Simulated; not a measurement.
# SnPtO4: a trial structure relaxed, part 2 of 3

Aim: relax SnPtO4 from this start, zircon type (I4_1/amd, No. 141), and see where it ends.

DFT PBE, scalar-relativistic, plane waves, PAW.

### 3 Coarse relaxation

Contents of input.yaml:

```yaml
crystal:
  lattice:
    - [-3.5480289053, 3.5480289053, 3.2129891724]
    - [3.5480289053, -3.5480289053, 3.2129891724]
    - [3.5480289053, 3.5480289053, -3.2129891724]
  atoms:
    - { symbol: Sn, position: [0.75, 0.25, 0.5] }
    - { symbol: Sn, position: [0.0, 0.0, 0.0] }
    - { symbol: Pt, position: [0.25, 0.75, 0.5] }
    - { symbol: Pt, position: [0.5, 0.5, 0.0] }
    - { symbol: O, position: [0.1368, 0.3211, 0.8157] }
    - { symbol: O, position: [0.0711, 0.7554, 0.6843] }
    - { symbol: O, position: [0.5054, 0.3211, 0.1843] }
    - { symbol: O, position: [0.0711, 0.3868, 0.3157] }
    - { symbol: O, position: [0.6132, 0.9289, 0.6843] }
    - { symbol: O, position: [0.6789, 0.8632, 0.1843] }
    - { symbol: O, position: [0.2446, 0.9289, 0.3157] }
    - { symbol: O, position: [0.6789, 0.4946, 0.8157] }
basis:
  ecutwfc: 420
kpoints:
  mp_grid: { grid: [4, 4, 4] }
hamiltonian:
  xc: pbe
scf:
  occupations: { method: gaussian, width: 0.1 }
  lower_state_search: "off"
output:
  forces: true
  stress: true
  eigenvalues: true
relax:
  adjacent_minimum: "off"
  f_tol: 0.04
  max_steps: 70
  cell: { stress_tol: 0.4 }
```

Launch:

```sh
$ dft run input.yaml --threads 1 --pin off --max-ram 2560MiB --backend cpu --events-out ev --progress --plain --runs-dir out
```

The program printed:

```text
Warning: RAYON_NUM_THREADS=1 ignored (pool sized by the plan → 1); use --threads N
Engine: dft, aarch64-unknown-linux-gnu
Pseudopotentials: kind: paw
Pseudopotential: Sn, paw, valence charge 14, recommended cutoff 420 eV (normal), Sn.paw
Pseudopotential: Pt, paw, valence charge 18, recommended cutoff 420 eV (normal), Pt.paw
Pseudopotential: O, paw, valence charge 6, recommended cutoff 420 eV (normal), O.paw
Functional definition: PBE
  parameter kappa = 0.804
  parameter beta = 0.06672455060314922
  exchange = pbe_x(kappa = kappa, mu = beta*pi^2/3)
  correlation = pbe_c(beta = beta)
Crystal: 12 atoms, lattice volume = 161.787 Å³
Basis set: ecut = 420 eV, 3127 PW (Γ), exchange–correlation on 80×80×80 points (8 copies of the dense FFT grid, shifted against one another)
Bands: 68, of which v1, the nominal top of the filled ones, is band 56 counted from 1 (55 counted from 0)
Symmetry: 16 space group operations
Space group: I41/amd (ITA 141), of the structure as read, at distance tolerance 5.4e-5 Å
k-points: 13 of 64
Non-local potential: Sn, projectors of the file, l = 0: 2, l = 1: 2, l = 2: 2, l = 3: 2
Non-local potential: Pt, projectors of the file, l = 0: 3, l = 1: 2, l = 2: 2, l = 3: 1
Non-local potential: O, projectors of the file, l = 0: 2, l = 1: 2, l = 2: 1
PAW form: soft (Blöchl's): semilocal exchange-correlation on the pseudo side does not see the compensation charge
PAW one-centre angular grid: Sn, 590 points (default); XC on 64 Gauss nodes
PAW one-centre angular grid: Pt, 590 points (default); XC on 64 Gauss nodes
PAW one-centre angular grid: O, 110 points (default); XC on 64 Gauss nodes
Initial density: superposition of atomic densities (neutral atoms: chi_scale 0, normalization atom), corrected by the library's trained network
Initial wavefunctions: pseudopotential atomic-orbital guess
Functional: x = pbe(κ = 0.804, μ = 0.2195149727645171), c = pbe(β = 0.06672455060314922)
SCF iter   1: F=—  HF=-41615.490995 eV  |F-HF|=—  |Δ(HF+E_count)|=         —  Δρ=1.20e-2  dr2=1.49e-1  ethr=1.77e-3  ⟨swp⟩=6.1  Hψ=3388  notcnv=0  defer=2
preconditioner: auto → LDOS  [metal: Δε(μ)=0.089 eV  Ē_g=14.670 eV  σ=0.100 eV  W_gap=0.47  n_scr=46 (ndim 8)  ℏωp=28.6 eV  f_vac=0.084  D(μ)=3.19/eV (n_scr^D=16)  β→1.0]
SCF iter   2: F=—  HF=-41615.473761 eV  |F-HF|=—  |Δ(HF+E_count)|=   1.72e-2  Δρ=3.11e-3  dr2=1.06e-2  ethr=1.33e-4  ⟨swp⟩=2.0  Hψ=1456  notcnv=0  defer=9
SCF iter   3: F=—  HF=-41615.472081 eV  |F-HF|=—  |Δ(HF+E_count)|=   1.68e-3  Δρ=3.97e-4  dr2=2.07e-4  ethr=9.45e-6  ⟨swp⟩=2.2  Hψ=1377  notcnv=0  defer=9
SCF iter   4: F=—  HF=-41615.472053 eV  |F-HF|=—  |Δ(HF+E_count)|=   2.85e-5  Δρ=9.62e-5  dr2=1.10e-5  ethr=1.84e-7  ⟨swp⟩=2.0  Hψ=1436  notcnv=0  defer=9
SCF iter   5: F=—  HF=-41615.471997 eV  |F-HF|=—  |Δ(HF+E_count)|=   5.58e-5  Δρ=1.82e-5  dr2=3.15e-7  ethr=9.86e-9  ⟨swp⟩=2.0  Hψ=1435  notcnv=0  defer=9
SCF iter   6: F=-41615.471997 eV  HF=-41615.471997 eV  |F-HF|=6.98e-10  |Δ(HF+E_count)|=   2.57e-7  Δρ=4.24e-6  dr2=2.40e-8  ethr=8.93e-11  ⟨swp⟩=9.7  Hψ=3627  notcnv=0
SCF 1 converged in 6 iterations: F = -41615.471997 eV  dr2 = 2.40e-8
relax step   1: F+E_penalty+E_count = -41615.47199747 eV  Δ(F+E_penalty+E_count) = +0.000e0 eV  max|allowed force component| = 5.157e0 eV/Å  Δτ_max = 0.0000 Å  P = +31.486 GPa  Ω = 161.787 Å³  (6 SCF iters, dr2 threshold 1.00e-7 eV, accepted)
Crystal: 12 atoms, lattice volume = 172.301 Å³
Basis set: ecut = 420 eV, 3351 PW (Γ), exchange–correlation on 80×80×80 points (8 copies of the dense FFT grid, shifted against one another)
Initial density: handed on by an earlier stage of this run
Initial wavefunctions: those handed on with the density
iter 1 solved again at ethr=2.27e-3 eV; its pass at ethr=3.10e-3 eV (dr2=2.54e0 eV) is discarded
SCF iter   1: F=—  HF=-41620.407142 eV  |F-HF|=—  |Δ(HF+E_count)|=         —  Δρ=3.59e-2  dr2=2.56e0  ethr=2.27e-3  ⟨swp⟩=1.7  Hψ=4471  notcnv=0
preconditioner: auto → LDOS  [metal: Δε(μ)=0.031 eV  Ē_g=13.949 eV  σ=0.100 eV  W_gap=0.17  n_scr=46 (ndim 8)  ℏωp=27.7 eV  f_vac=0.107  D(μ)=2.06/eV (n_scr^D=12)  β→1.0]
SCF iter   2: F=—  HF=-41620.099183 eV  |F-HF|=—  |Δ(HF+E_count)|=   3.08e-1  Δρ=2.27e-2  dr2=7.88e-1  ethr=2.27e-3  ⟨swp⟩=2.8  Hψ=1634  notcnv=0  defer=1
preconditioner: auto → Resta (q_TF=auto, 2.539 Å⁻¹)  ε∞=4.9  [insulator: Δε(μ)=0.284 eV  Ē_g=14.113 eV  σ=0.100 eV  W_gap=0.95  n_scr=46 (ndim 8)  ℏωp=27.7 eV  f_vac=0.091  D(μ)=0.24/eV (n_scr^D=0)  ε∞_Penn≈4.9  β→0.5]
SCF iter   3: F=—  HF=-41619.934795 eV  |F-HF|=—  |Δ(HF+E_count)|=   1.64e-1  Δρ=4.39e-3  dr2=9.95e-3  ethr=7.03e-4  ⟨swp⟩=2.0  Hψ=1289  notcnv=0  defer=78
SCF iter   4: F=—  HF=-41619.935370 eV  |F-HF|=—  |Δ(HF+E_count)|=   5.75e-4  Δρ=8.56e-4  dr2=6.12e-4  ethr=8.89e-6  ⟨swp⟩=3.0  Hψ=1744  notcnv=0  defer=78
SCF iter   5: F=—  HF=-41619.935249 eV  |F-HF|=—  |Δ(HF+E_count)|=   1.21e-4  Δρ=1.94e-4  dr2=4.59e-5  ethr=5.47e-7  ⟨swp⟩=2.2  Hψ=1282  notcnv=0  defer=78
SCF iter   6: F=—  HF=-41619.935263 eV  |F-HF|=—  |Δ(HF+E_count)|=   1.40e-5  Δρ=5.10e-5  dr2=3.86e-6  ethr=4.10e-8  ⟨swp⟩=2.0  Hψ=1150  notcnv=0  defer=78
SCF iter   7: F=-41619.935266 eV  HF=-41619.935266 eV  |F-HF|=2.00e-7  |Δ(HF+E_count)|=   2.89e-6  Δρ=9.85e-6  dr2=1.31e-7  ethr=1.07e-9  ⟨swp⟩=10.4  Hψ=3782  notcnv=0
SCF 2 converged in 7 iterations: F = -41619.935266 eV  dr2 = 1.31e-7
relax step   2: F+E_penalty+E_count = -41619.93526636 eV  Δ(F+E_penalty+E_count) = -4.463e0 eV  max|allowed force component| = 2.265e0 eV/Å  Δτ_max = 0.1006 Å  P = +2.690 GPa  Ω = 172.301 Å³  energy of the carried Pulay correction = -4.163e-2 eV  (7 SCF iters, dr2 threshold 1.20e-6 eV, accepted)
Crystal: 12 atoms, lattice volume = 166.156 Å³
Basis set: ecut = 420 eV, 3231 PW (Γ), exchange–correlation on 80×80×80 points (8 copies of the dense FFT grid, shifted against one another)
iter 1 solved again at ethr=1.28e-3 eV; its pass at ethr=3.10e-3 eV (dr2=1.43e0 eV) is discarded
SCF iter   1: F=—  HF=-41622.050985 eV  |F-HF|=—  |Δ(HF+E_count)|=         —  Δρ=3.71e-2  dr2=1.45e0  ethr=1.28e-3  ⟨swp⟩=1.2  Hψ=4298  notcnv=0
preconditioner: auto → Resta (q_TF=auto, 2.555 Å⁻¹)  ε∞=5.1  [insulator: Δε(μ)=0.353 eV  Ē_g=13.999 eV  σ=0.100 eV  W_gap=0.99  n_scr=42 (ndim 8)  ℏωp=28.2 eV  f_vac=0.075  D(μ)=0.05/eV (n_scr^D=0)  ε∞_Penn≈5.1]
SCF iter   2: F=—  HF=-41621.886554 eV  |F-HF|=—  |Δ(HF+E_count)|=   1.64e-1  Δρ=2.06e-2  dr2=3.30e-1  ethr=1.28e-3  ⟨swp⟩=2.6  Hψ=1378  notcnv=0
SCF iter   3: F=—  HF=-41621.855486 eV  |F-HF|=—  |Δ(HF+E_count)|=   3.11e-2  Δρ=1.03e-2  dr2=9.53e-2  ethr=2.95e-4  ⟨swp⟩=3.0  Hψ=1805  notcnv=0  defer=71
SCF iter   4: F=—  HF=-41621.846429 eV  |F-HF|=—  |Δ(HF+E_count)|=   9.06e-3  Δρ=1.40e-3  dr2=2.27e-3  ethr=8.51e-5  ⟨swp⟩=2.1  Hψ=1095  notcnv=0  defer=71
SCF iter   5: F=—  HF=-41621.847157 eV  |F-HF|=—  |Δ(HF+E_count)|=   7.28e-4  Δρ=4.96e-4  dr2=3.88e-4  ethr=2.03e-6  ⟨swp⟩=2.0  Hψ=1255  notcnv=0  defer=71
SCF iter   6: F=—  HF=-41621.847388 eV  |F-HF|=—  |Δ(HF+E_count)|=   2.32e-4  Δρ=1.28e-4  dr2=2.50e-5  ethr=3.47e-7  ⟨swp⟩=2.0  Hψ=1221  notcnv=0  defer=71
SCF iter   7: F=—  HF=-41621.847407 eV  |F-HF|=—  |Δ(HF+E_count)|=   1.90e-5  Δρ=3.93e-5  dr2=2.45e-6  ethr=2.24e-8  ⟨swp⟩=2.0  Hψ=1181  notcnv=0  defer=71
SCF iter   8: F=-41621.847410 eV  HF=-41621.847410 eV  |F-HF|=1.19e-7  |Δ(HF+E_count)|=   2.81e-6  Δρ=8.57e-6  dr2=1.05e-7  ethr=1.07e-9  ⟨swp⟩=10.4  Hψ=3838  notcnv=0
SCF 3 converged in 8 iterations: F = -41621.847410 eV  dr2 = 1.05e-7
relax step   3: F+E_penalty+E_count = -41621.84741037 eV  Δ(F+E_penalty+E_count) = -1.912e0 eV  max|allowed force component| = 4.145e-1 eV/Å  Δτ_max = 0.1950 Å  P = -9.035 GPa  Ω = 166.156 Å³  energy of the carried Pulay correction = -1.762e-2 eV  (8 SCF iters, dr2 threshold 1.20e-6 eV, accepted)
[... from here on, the SCF cycles and remarks between the steps are left out ...]
relax step   4: F+E_penalty+E_count = -41622.15230732 eV  Δ(F+E_penalty+E_count) = -3.049e-1 eV  max|allowed force component| = 6.906e-1 eV/Å  Δτ_max = 0.0613 Å  P = -0.317 GPa  Ω = 154.191 Å³  energy of the carried Pulay correction = +3.180e-2 eV  (7 SCF iters, dr2 threshold 1.20e-6 eV, accepted)
relax step   5: F+E_penalty+E_count = -41622.25069716 eV  Δ(F+E_penalty+E_count) = -9.839e-2 eV  max|allowed force component| = 2.287e-1 eV/Å  Δτ_max = 0.0295 Å  P = -1.771 GPa  Ω = 156.402 Å³  energy of the carried Pulay correction = +2.239e-2 eV  (6 SCF iters, dr2 threshold 1.20e-6 eV, accepted)
relax step   6: F+E_penalty+E_count = -41622.28266613 eV  Δ(F+E_penalty+E_count) = -3.197e-2 eV  max|allowed force component| = 5.599e-2 eV/Å  Δτ_max = 0.0091 Å  P = -0.596 GPa  Ω = 154.630 Å³  energy of the carried Pulay correction = +2.992e-2 eV  (5 SCF iters, dr2 threshold 1.20e-6 eV, accepted)
relax step   7: F+E_penalty+E_count = -41622.28729485 eV  Δ(F+E_penalty+E_count) = -4.629e-3 eV  max|allowed force component| = 2.580e-3 eV/Å  Δτ_max = 0.0011 Å  P = +0.011 GPa  Ω = 153.941 Å³  energy of the carried Pulay correction = +3.287e-2 eV  (4 SCF iters, dr2 threshold 1.01e-6 eV, accepted)
relax step   8: F+E_penalty+E_count = -41622.30208664 eV  Δ(F+E_penalty+E_count) = -1.479e-2 eV  max|allowed force component| = 2.545e-3 eV/Å  Δτ_max = 0.0000 Å  P = +0.095 GPa  Ω = 153.941 Å³  stress off target by 9.43e-1 GPa  SCF on the basis re-selected at this cell (its energy is not comparable with the rows above)  (5 SCF iters)
relax step   9: F+E_penalty+E_count = -41622.30586747 eV  Δ(F+E_penalty+E_count) = -3.781e-3 eV  max|allowed force component| = 1.749e-2 eV/Å  Δτ_max = 0.0007 Å  P = +0.181 GPa  Ω = 153.601 Å³  energy of the carried Pulay correction = +1.702e-3 eV  (5 SCF iters, dr2 threshold 1.20e-6 eV, accepted)
relax step  10: F+E_penalty+E_count = -41622.30649781 eV  Δ(F+E_penalty+E_count) = -6.303e-4 eV  max|allowed force component| = 2.249e-3 eV/Å  Δτ_max = 0.0017 Å  P = +0.020 GPa  Ω = 153.584 Å³  energy of the carried Pulay correction = +1.828e-3 eV  (4 SCF iters, dr2 threshold 7.24e-7 eV, accepted)
iter 1 solved again at ethr=1.37e-7 eV; its pass at ethr=3.10e-3 eV (dr2=1.54e-4 eV) is discarded
SCF iter   1: F=—  HF=-41622.304429 eV  |F-HF|=—  |Δ(HF+E_count)|=         —  Δρ=6.08e-5  dr2=6.70e-7  ethr=1.37e-7  ⟨swp⟩=3.8  Hψ=5666  notcnv=0
preconditioner: auto → Resta (q_TF=auto, 2.588 Å⁻¹)  ε∞=5.0  [insulator: Δε(μ)=0.240 eV  Ē_g=14.619 eV  σ=0.100 eV  W_gap=0.91  n_scr=42 (ndim 8)  ℏωp=29.4 eV  f_vac=0.053  D(μ)=0.12/eV (n_scr^D=0)  ε∞_Penn≈5.0]
SCF iter   2: F=—  HF=-41622.304499 eV  |F-HF|=—  |Δ(HF+E_count)|=   6.96e-5  Δρ=3.14e-5  dr2=1.58e-7  ethr=5.98e-10  ⟨swp⟩=2.1  Hψ=1514  notcnv=0
SCF iter   3: F=—  HF=-41622.304507 eV  |F-HF|=—  |Δ(HF+E_count)|=   8.06e-6  Δρ=9.04e-6  dr2=1.14e-7  ethr=1.41e-10  ⟨swp⟩=2.0  Hψ=1378  notcnv=0
SCF iter   4: F=-41622.304507 eV  HF=-41622.304507 eV  |F-HF|=1.76e-9  |Δ(HF+E_count)|=   1.63e-7  Δρ=1.38e-6  dr2=2.24e-9  ethr=6.86e-12  ⟨swp⟩=4.0  Hψ=3517  notcnv=0
SCF 11 converged in 4 iterations: F = -41622.304507 eV  dr2 = 2.24e-9
relax step  11: F+E_penalty+E_count = -41622.30450696 eV  Δ(F+E_penalty+E_count) = +1.991e-3 eV  max|allowed force component| = 2.260e-3 eV/Å  Δτ_max = 0.0000 Å  P = -0.000 GPa  Ω = 153.584 Å³  stress off target by 9.26e-2 GPa  SCF on the basis re-selected at this cell (its energy is not comparable with the rows above)  (4 SCF iters)
basis re-selected at this cell: Δ(F+E_penalty+E_count) = +1.991e-3 eV, ΔP = -0.020 GPa vs the last step (what re-selecting the basis moved, of the pressure what is left beyond the Pulay correction that the steps carried, after the strain that the cell walked since its last selection, with what the two solves' SCF thresholds leave and, on support functions, any second-order correction that the steps lacked; it is no measure of the basis error at this ecutwfc). This SCF's stress stands 9.26e-2 GPa from its target on what of the cell is left free (relax.cell.stress_tol is 4.00e-1 GPa) and its largest allowed force component is 2.26e-3 eV/Å (relax.f_tol is 4.00e-2 eV/Å): within both
SCF converged after 4 iterations
Free energy (F): -41622.304507 eV
Harris-Foulkes:  -41622.304507 eV  (|F-HF|=1.76e-9)
Internal energy: -41622.303920 eV  (E = F + TS)
E sigma→0 (E₀):  -41622.304214 eV
Entropy (-TS):   -0.000586 eV (-0.049 meV/atom)
Fermi energy:    10.059047 eV
--- Per-component energies (eV) ---
  E_band       = -876.607654
  E_kinetic    = 3033.115995
  E_local      = -8951.668408  (includes V_loc(G=0)·N_el)
  E_nonlocal   = 724.825612
  E_hartree    = 3725.154957
  E_xc         = -1863.998392
  E_vxc        = -1533.048531  (∫ρ·V_xc dr)
  E_paw        = -28461.832519  (= ΣΔE_a)
  E_vpaw       = -1600.163866  (= ΣTr[D̂ρ^β])
  E_aug_tail   = 0.019269  (compensation charges beyond the density's cutoff)
  E_ewald      = -9827.920435
  E_smearing   = -0.000586  (= −TS)
  E_closure    = 0.000000  (closes the sum)
  Σ components = -41622.304507   (vs F -41622.304507, Δ=0.00e0)
--- Forces (eV/Å), atoms counted from 1 ---
  atom   1  Sn    -0.00000000    -0.00000000     0.00000000
  atom   2  Sn     0.00000000    -0.00000000     0.00000000
  atom   3  Pt     0.00000000     0.00000000     0.00000000
  atom   4  Pt     0.00000000     0.00000000     0.00000000
  atom   5  O      0.00000000     0.00225994     0.00159306
  atom   6  O     -0.00225994    -0.00000000     0.00159306
  atom   7  O      0.00000000    -0.00225994     0.00159306
  atom   8  O      0.00225994    -0.00000000     0.00159306
  atom   9  O      0.00000000    -0.00225994    -0.00159306
  atom  10  O     -0.00225994    -0.00000000    -0.00159306
  atom  11  O      0.00000000     0.00225994    -0.00159306
  atom  12  O      0.00225994    -0.00000000    -0.00159306
  max |Σ_I F_I| component: 1.73e-17 eV/Å
--- Stress (GPa, compression-positive) ---
       -0.046769       0.000000       0.000000
        0.000000      -0.046769       0.000000
        0.000000       0.000000       0.092645
  P = ⅓ Tr σ = -0.0003 GPa (-0.003 kbar)
--- Band table (eV; the first three rows and the last of 13) ---
  k-point 0: bands = ["-89.6174", "-89.6173", "-44.5375", "-44.5362", "-43.4267", "-43.4267", "-43.4236", "-43.4236", "-11.5841", "-11.4329", "-11.3088", "-11.1417", "-11.1417", "-11.1267", "-11.1267", "-11.1178", "-11.0654", "-11.0334", "-9.9529", "-8.2914", "-8.2914", "-8.0380", "-7.9617", "-7.8710", "-7.5207", "-7.5207", "0.5736", "1.2200", "2.9387", "2.9387", "3.3507", "4.3597", "4.3597", "4.8038", "5.0614", "5.1835", "5.3359", "5.5168", "5.5168", "5.5606", "5.7685", "5.7685", "6.2585", "6.4165", "7.3787", "7.8871", "7.8871", "7.9241", "7.9241", "8.1074", "8.1848", "8.2368", "8.9423", "9.0050", "9.5750", "9.9506", "10.3840", "11.0418", "11.0418", "11.7708", "11.7708", "14.3419", "15.7642", "16.8918", "17.5156", "17.5156", "18.8766", "18.8766"]
  k-point 1: bands = ["-89.6174", "-89.6173", "-44.5373", "-44.5364", "-43.4263", "-43.4263", "-43.4241", "-43.4241", "-11.5561", "-11.4016", "-11.3787", "-11.2185", "-11.1179", "-11.1159", "-11.0855", "-11.0852", "-11.0603", "-11.0376", "-9.7796", "-8.6969", "-8.4912", "-8.1694", "-7.7695", "-7.6994", "-7.5454", "-7.3502", "1.0655", "1.4718", "2.7036", "3.0365", "3.5268", "3.8540", "4.0388", "4.3902", "4.7558", "4.8076", "4.9414", "5.1536", "5.6083", "5.9207", "6.0826", "6.3592", "6.5317", "6.5682", "7.3048", "7.3304", "7.8085", "7.9836", "7.9874", "8.1681", "8.3629", "8.4590", "8.9962", "9.1305", "9.5885", "9.6933", "10.7615", "10.9257", "11.1814", "11.6972", "12.3071", "14.3720", "15.6969", "16.5865", "17.1548", "17.9969", "18.3354", "19.1389"]
  k-point 2: bands = ["-89.6174", "-89.6174", "-44.5369", "-44.5369", "-43.4252", "-43.4252", "-43.4252", "-43.4252", "-11.4810", "-11.4810", "-11.3198", "-11.3198", "-11.0928", "-11.0928", "-11.0764", "-11.0764", "-11.0485", "-11.0485", "-9.3059", "-9.3059", "-8.4741", "-8.4741", "-7.6207", "-7.6207", "-7.3753", "-7.3753", "2.0147", "2.0147", "2.4188", "2.4188", "3.3766", "3.3766", "4.1315", "4.1315", "4.4318", "4.4318", "5.0384", "5.0384", "5.7660", "5.7660", "6.0620", "6.0620", "7.2578", "7.2578", "7.2778", "7.2778", "7.5868", "7.5868", "7.9718", "7.9718", "8.8420", "8.8420", "9.1105", "9.1105", "9.4738", "9.4738", "10.7812", "10.7812", "11.4757", "11.4757", "13.7682", "13.7682", "15.7062", "15.7062", "17.7144", "17.7144", "18.9686", "18.9686"]
  k-point 12: bands = ["-89.6174", "-89.6174", "-44.5369", "-44.5369", "-43.4271", "-43.4271", "-43.4233", "-43.4233", "-11.5336", "-11.5336", "-11.2471", "-11.2471", "-11.1375", "-11.1375", "-11.1268", "-11.1268", "-11.0490", "-11.0490", "-8.8989", "-8.8989", "-8.3487", "-8.3487", "-8.0774", "-8.0774", "-7.4653", "-7.4653", "1.9406", "1.9406", "2.6449", "2.6449", "3.3844", "3.3844", "4.1996", "4.1996", "4.3067", "4.3067", "5.7966", "5.7966", "5.9428", "5.9428", "6.1389", "6.1389", "6.3762", "6.3762", "7.2802", "7.2802", "7.7532", "7.7532", "8.0147", "8.0147", "8.4235", "8.4235", "9.1002", "9.1002", "9.8000", "9.8000", "10.1906", "10.1906", "11.7417", "11.7417", "12.9806", "12.9806", "16.7760", "16.7760", "17.3233", "17.3233", "18.6935", "18.6935"]
--- Relaxed structure (9 steps of the walk, 9 accepted, 2 SCFs on fresh bases) ---
  F+E_penalty+E_count = -41622.30450696 eV   max|allowed force component| = 2.260e-3 eV/Å   (the final SCF, on the basis selected at the relaxed cell)
  cell:  # Å, volume = 153.5839 Å³
    - [-3.3330029783366637, 3.3330029783366637, 3.4563228638155508]
    - [3.3330029783366637, -3.3330029783366637, 3.4563228638155508]
    - [3.3330029783366637, 3.3330029783366637, -3.4563228638155508]
  atoms:
    - { symbol: Sn, position: [0.75, 0.25000000000000006, 0.5] }
    - { symbol: Sn, position: [1.6697689809585429e-19, 4.722373184956486e-19, 1.8366555012584088e-19] }
    - { symbol: Pt, position: [0.25000000000000006, 0.75, 0.5] }
    - { symbol: Pt, position: [0.5, 0.5, 1.8366555012584208e-19] }
    - { symbol: O, position: [0.10409697531981699, 0.2806326813218668, 0.8234642939979502] }
    - { symbol: O, position: [0.030632681321866802, 0.7071683873239165, 0.6765357060020499] }
    - { symbol: O, position: [0.4571683873239166, 0.28063268132186686, 0.17653570600204985] }
    - { symbol: O, position: [0.03063268132186684, 0.354096975319817, 0.32346429399795024] }
    - { symbol: O, position: [0.6459030246801829, 0.9693673186781333, 0.6765357060020499] }
    - { symbol: O, position: [0.7193673186781331, 0.8959030246801829, 0.17653570600204982] }
    - { symbol: O, position: [0.2928316126760834, 0.9693673186781332, 0.3234642939979502] }
    - { symbol: O, position: [0.7193673186781331, 0.5428316126760835, 0.8234642939979502] }
```

Run time: 3 min. Hardware: 1 thread of Arm Neoverse N1, shared host; peak memory 0.48 GiB.

Step by step:

| step | E - E(step 1) (eV/cell) | largest force component (eV/Å) | pressure (GPa) | volume (Å³) |
| --- | --- | --- | --- | --- |
| 1 | 0.0000 | 5.1571 | 31.49 | 161.79 |
| 2 | -4.4633 | 2.2655 | 2.69 | 172.30 |
| 3 | -6.3754 | 0.4145 | -9.04 | 166.16 |
| 4 | -6.6803 | 0.6906 | -0.32 | 154.19 |
| 5 | -6.7787 | 0.2286 | -1.77 | 156.40 |
| 6 | -6.8107 | 0.0560 | -0.60 | 154.63 |
| 7 | -6.8153 | 0.0026 | 0.01 | 153.94 |
| 8 | -6.8301 | 0.0025 | 0.09 | 153.94 |
| 9 | -6.8339 | 0.0175 | 0.18 | 153.60 |
| 10 | -6.8345 | 0.0022 | 0.02 | 153.58 |
| 11 | -6.8325 | 0.0023 | 0.00 | 153.58 |

Step 1 is the start. Steps 8, 11 each repeat the geometry before them on a plane-wave basis chosen anew, so the energy can jump there without any move.

Lengths and angles in the start's conventional setting:

|  | before | after | change |
| --- | --- | --- | --- |
| a (Å) | 7.096 | 6.666 | -6.1 % |
| b (Å) | 7.096 | 6.666 | -6.1 % |
| c (Å) | 6.426 | 6.913 | +7.6 % |
| volume (Å³/atom) | 13.48 | 12.80 | -5.1 % |
| shortest distance (Å) | 1.741 | 1.919 | +10.2 % |
| space group (0.01 Å) | I4_1/amd | I4_1/amd | same |

Forces and stress were held to the start's 16 operations: a distortion of lower symmetry was not tested.

[end of part 2 of 3]
